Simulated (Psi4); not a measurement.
# CH5Sb (SMILES [CH3][SbH2]), step by step

We compute a geometry optimisation (HF/def2-TZVP), then vibrational wavenumbers of CH5Sb. 

The calculation is run with Psi4 1.11.

## Step 1: Starting point

CH5Sb has 7 atoms, charge 0, and is taken as a singlet. SMILES: `[CH3][SbH2]`. The shape was changed from the relaxed one by the stated rule. The run starts from this shape.

Bond lengths: C1–Sb2 2.254 Å, C1–H3 0.970 Å, C1–H4 1.102 Å, C1–H5 0.997 Å, Sb2–H6 1.716 Å, Sb2–H7 1.771 Å. Angles: C1–Sb2–H6 95.8°, C1–Sb2–H7 94.0°, Sb2–C1–H3 111.0°, Sb2–C1–H4 100.8°, Sb2–C1–H5 105.4°, H6–Sb2–H7 90.7°, H3–C1–H4 107.5°, H3–C1–H5 116.4°, H4–C1–H5 114.6°.

## Step 2: A structure relaxation at HF/def2-TZVP (density fitting, core potential) (run 1)

Contents of ch5sb.sdf:

```

     RDKit          3D

  7  6  0  0  0  0  0  0  0  0999 V2000
   -0.5891   -0.5103   -0.5315 C   0  0  0  0  0  0  0  0  0  0  0  0
    0.6576    0.1923    1.2098 Sb  0  0  0  0  0  3  0  0  0  0  0  0
   -0.4725   -1.4618   -0.6814 H   0  0  0  0  0  0  0  0  0  0  0  0
   -1.6052   -0.3597   -0.1331 H   0  0  0  0  0  0  0  0  0  0  0  0
   -0.3479    0.0909   -1.2895 H   0  0  0  0  0  0  0  0  0  0  0  0
    0.4157    1.8681    0.9297 H   0  0  0  0  0  0  0  0  0  0  0  0
    2.1625    0.2320    0.2775 H   0  0  0  0  0  0  0  0  0  0  0  0
  2  1  1  0
  3  1  1  0
  4  1  1  0
  5  1  1  0
  6  2  1  0
  7  2  1  0
M  END
$$$$
```

Contents of job.py:

```python
import psi4
from rdkit import Chem

psi4.set_memory('1600 MB')
psi4.set_num_threads(1)
psi4.core.set_output_file('run.log', False)

rd = Chem.SDMolSupplier('ch5sb.sdf', removeHs=False, sanitize=False)[0]
xyz = rd.GetConformer().GetPositions()
atoms = '\n'.join(f'{a.GetSymbol()} {x:.4f} {y:.4f} {z:.4f}' for a, (x, y, z) in zip(rd.GetAtoms(), xyz))
m = psi4.geometry('0 1\n' + atoms + '')

options = {'basis': 'def2-TZVP', 'reference': 'rhf', 'geom_maxiter': 60}
psi4.set_options(options)

energy_value = psi4.optimize('scf')
print(f'scf energy: {energy_value:.10f} Eh')
print(m.to_string(dtype='xyz', units='Angstrom'))
for k, v in sorted(psi4.core.scalar_variables().items()):
    print(f'{k:45s} {v:18.10f}')
```

Started as:

```
$ python job.py
```

run.log, shortened:

```text
[...]
    !!!  WARNING: ECP capability is in beta. Please check occupations closely.  !!!
[...]
  Running in c1 symmetry.
[...]
  Nuclear repulsion =   73.414097418222156
[...]
  Multiplicity = 1
[...]
  Nalpha       = 17
  Nbeta        = 17
[...]
   @DF-RHF iter   2:  -279.97557804327602   -1.47804e-01   2.78547e-03 ADIIS/DIIS
[...]
   @DF-RHF iter   6:  -280.03279153189618   -2.34763e-11   1.24323e-08 DIIS
[...]
    Final optimized geometry and variables:
    Molecular point group: c1
    Full point group: C1
    Geometry (in Angstrom), charge = 0, multiplicity = 1:
    C           -1.128339666661    -0.586013567187    -1.438728373936
    SB           0.133661774177     0.060783964868     0.191566981421
    H           -0.945784926517    -1.635596437053    -1.629159470676
    H           -2.164321194041    -0.460832471817    -1.152048440920
    H           -0.931206214221    -0.017204326153    -2.335466632268
    H           -0.137039347848     1.724287713511    -0.030287129618
    H            1.578553172956     0.074955379749    -0.703694572682
[...]
```

Standard output:

```text
Some dependencies such as QCElemental have not yet finished migration to pydantic v2. If issues are encountered please downgrade pydantic or upgrade QCElemental as appropriate
	Previous geometry is closer to target in internal coordinates, so using that one.

	Best geometry has RMS(Delta(q)) = 5.54e-07

	Previous geometry is closer to target in internal coordinates, so using that one.

	Best geometry has RMS(Delta(q)) = 8.82e-08

	Previous geometry is closer to target in internal coordinates, so using that one.

	Best geometry has RMS(Delta(q)) = 4.03e-09

Optimizer: Optimization complete!
scf energy: -280.0327915319 Eh
7
0 1 CH5Sb
C                    -1.128339666661    -0.586013567187    -1.438728373936
Sb                    0.133661774177     0.060783964868     0.191566981421
H                    -0.945784926517    -1.635596437053    -1.629159470676
H                    -2.164321194041    -0.460832471817    -1.152048440920
H                    -0.931206214221    -0.017204326153    -2.335466632268
H                    -0.137039347848     1.724287713511    -0.030287129618
H                     1.578553172956     0.074955379749    -0.703694572682

CURRENT ENERGY                                   -280.0327915319
CURRENT REFERENCE ENERGY                         -280.0327915319
DD SOLVATION ENERGY                                 0.0000000000
HF KINETIC ENERGY                                 133.1074321007
HF POTENTIAL ENERGY                              -413.1402236326
HF TOTAL ENERGY                                  -280.0327915319
HF VIRIAL RATIO                                     3.1038103366
NUCLEAR REPULSION ENERGY                           74.6159222774
ONE-ELECTRON ENERGY                              -622.2434971751
OPTIMIZATION ITERATIONS                             7.0000000000
PCM POLARIZATION ENERGY                             0.0000000000
PE ENERGY                                           0.0000000000
SCF ITERATION ENERGY                             -280.0327915319
SCF ITERATIONS                                      7.0000000000
SCF TOTAL ENERGY                                 -280.0327915319
TWO-ELECTRON ENERGY                               267.5947833658
```

It took 15 s on 1 thread of Intel Xeon 6975P-C (Granite Rapids), shared host; peak memory 0.32 GiB.

Steps, from the record of the run:

| step | energy from the first frame kept (eV) | largest force (eV/Å) |
| --- | --- | --- |
| 0 | 0.0000 | 6.7867 |
| 1 | -0.5436 | 1.2207 |
| 2 | -0.5746 | 0.2556 |
| 3 | -0.5769 | 0.0621 |
| 4 | -0.5772 | 0.0258 |
| 5 | -0.5773 | 0.0098 |
| 6 | -0.5773 | 0.0036 |

After the run. Bond lengths: C1–Sb2 2.161 Å, C1–H3 1.082 Å, C1–H4 1.082 Å, C1–H5 1.080 Å, Sb2–H6 1.700 Å, Sb2–H7 1.700 Å. Angles: C1–Sb2–H6 95.8°, C1–Sb2–H7 95.8°, Sb2–C1–H3 108.9°, Sb2–C1–H4 108.9°, Sb2–C1–H5 111.2°, H6–Sb2–H7 93.4°, H3–C1–H4 108.7°, H3–C1–H5 109.5°, H4–C1–H5 109.5°.

## Step 3: Vibrational wavenumbers at HF/def2-TZVP (density fitting) (run 2)

Contents of job.in:

```
memory 1.6 GB

molecule molecule1 {
  0 1
  C     -1.13780599    -0.86768665    -0.81476487
  Sb     1.24703216     0.35458443     2.26604619
  H     -0.79282704    -2.85111106    -1.17462730
  H     -3.09552635    -0.63112884    -0.27301818
  H     -0.76527672     0.20720847    -2.50935409
  H      0.73548141     3.49815140     1.84680289
  H      3.97748043     0.38136374     0.57424809
  units bohr
}

set basis def2-TZVP
set reference rhf
set t 298.15
set rotational_symmetry_number 1

energy_value = frequency('hf')
print_variables()
```

Started as:

```
$ psi4 -n 1 job.in job.out
```

job.out:

```text
Psi4 1.11 release

gradient() will perform analytic gradient computation.

   => Loading Basis Set <=

    Name: DEF2-TZVP
    Role: ORBITAL
    Keyword: BASIS

    !!!  WARNING: ECP capability is in beta. Please check occupations closely.  !!!

         ---------------------------------------------------------
                                   SCF
                              RHF Reference
                        1 Threads,   1525 MiB Core
         ---------------------------------------------------------

  ==> Geometry <==

    Molecular point group: c1
    Full point group: C1

    Geometry (in Bohr), charge = 0, multiplicity = 1:

       Center              X                  Y                   Z               Mass
    ------------   -----------------  -----------------  -----------------  -----------------
         C           -2.132253902857    -1.107405942324    -2.718802018020    12.000000000000
         SB           0.252584247143     0.114865137676     0.362009041980   120.903812000000
         H           -1.787274952857    -3.090830352324    -3.078664448020     1.007825032230
         H           -4.089974262857    -0.870848132324    -2.177055328020     1.007825032230
         H           -1.759724632857    -0.032510822324    -4.413391238020     1.007825032230
         H           -0.258966502857     3.258432107676    -0.057234258020     1.007825032230
         H            2.983032517143     0.141644447676    -1.329789058020     1.007825032230

  Running in c1 symmetry.

  Rotational constants: A =      1.90619  B =      0.23548  C =      0.23404 [cm^-1]
  Rotational constants: A =  57146.11269  B =   7059.39141  C =   7016.46289 [MHz]
  Nuclear repulsion =   74.615921353032732

  Charge       = 0
  Multiplicity = 1
  Electrons    = 34
  Nalpha       = 17
  Nbeta        = 17

  ==> Algorithm <==

[... 76 lines left out ...]
                           Total Energy        Delta E     RMS |[F,P]|
[... 4 lines left out ...]
   @DF-RHF iter   3:  -280.03148933253044   -3.30607e-02   3.12022e-04 DIIS/ADIIS
[... 3 lines left out ...]
   @DF-RHF iter   7:  -280.03279138134008   -1.65221e-06   2.53542e-06 DIIS
[... 3 lines left out ...]
   @DF-RHF iter  11:  -280.03279153220433   -4.96243e-11   1.91475e-08 DIIS
[... 32 lines left out ...]
  @DF-RHF Final Energy:  -280.03279153221081
[... 6 lines left out ...]
    Total Energy =                       -280.0327915322108083
[... 105 lines left out ...]
    !!!  WARNING: ECP capability is in beta. Please check occupations closely.  !!!
[... 118 lines left out ...]
   @DF-RHF iter   2:  -279.99842865692767   -1.40406e-01   2.76589e-03 DIIS/ADIIS
[... 3 lines left out ...]
   @DF-RHF iter   6:  -280.03278972958230   -2.12780e-05   9.06597e-06 DIIS
[... 3 lines left out ...]
   @DF-RHF iter  10:  -280.03279153260786   -1.02938e-09   5.10409e-08 DIIS
[... 27 lines left out ...]
    Final Occupation by Irrep:
[... 11 lines left out ...]
    Two-Electron Energy =                 267.5947826359958412
[... 17 lines left out ...]
 Dipole Z            :         18.8456975          -19.0427385           -0.1970410
[... 27 lines left out ...]
  Nuclear repulsion =   74.615921353032732

  ==> Basis Set <==

  Basis Set: DEF2-TZVP
    Blend: DEF2-TZVP
    Number of shells: 47
    Number of basis functions: 111
    Number of Cartesian functions: 125
    Spherical Harmonics?: true
    Max angular momentum: 3

  Core potential: DEF2-TZVP
    Number of shells: 4
    Number of ECP primitives: 18
    Number of ECP core electrons: 28
    Max angular momentum: 3

  ==> DFJKGrad: Density-Fitted SCF Gradients <==

    Gradient:                    2
    J tasked:                  Yes
    K tasked:                  Yes
    wK tasked:                  No
    Integrals threads:           1
    Memory [MiB]:             1144
    Schwarz Cutoff:          1E-12
    Fitting Condition:       1E-10

   => Auxiliary Basis Set <=

  Basis Set: (DEF2-TZVP AUX)
    Blend: DEF2-UNIVERSAL-JKFIT
    Number of shells: 101
    Number of basis functions: 383
    Number of Cartesian functions: 498
    Spherical Harmonics?: true
    Max angular momentum: 5

RuntimeError: Engine::lmax_exceeded -- angular momentum limit exceeded

Printing out the relevant lines from the Psithon --> Python processed input file:
    core.IO.set_default_namespace("molecule1")
    core.set_global_option("BASIS", "def2-TZVP")
    core.set_global_option("REFERENCE", "rhf")
    core.set_global_option("T", 298.15)
    core.set_global_option("ROTATIONAL_SYMMETRY_NUMBER", 1)
--> energy_value = frequency('hf')
    print_variables()

!-----------------------------------------------------------!
!                                                           !
!  Engine::lmax_exceeded -- angular momentum limit exceeded !
!                                                           !
!-----------------------------------------------------------!

    Psi4 run time: 0:00:04.71
```

It took 5.7 s on 1 thread of Intel Xeon 6975P-C (Granite Rapids), shared host; peak memory 0.33 GiB.

The run ended with an error.

## Step 4: Outcome

```
                                    quantity                value
run 1, HF/def2-TZVP: total energy at the end        -280.03279 Eh
          run 1, HF/def2-TZVP: dipole moment               0.80 D
            run 1, HF/def2-TZVP: HOMO energy             -9.16 eV
            run 1, HF/def2-TZVP: LUMO energy              2.38 eV
          run 1, HF/def2-TZVP: HOMO–LUMO gap             11.54 eV
                         run 2, HF/def2-TZVP  no result (crashed)
```

**Reading.** The optimisation (run 1, HF/def2-TZVP) took 7 steps and changed the energy by -0.577 eV. 1 of the 2 runs gave no usable result.
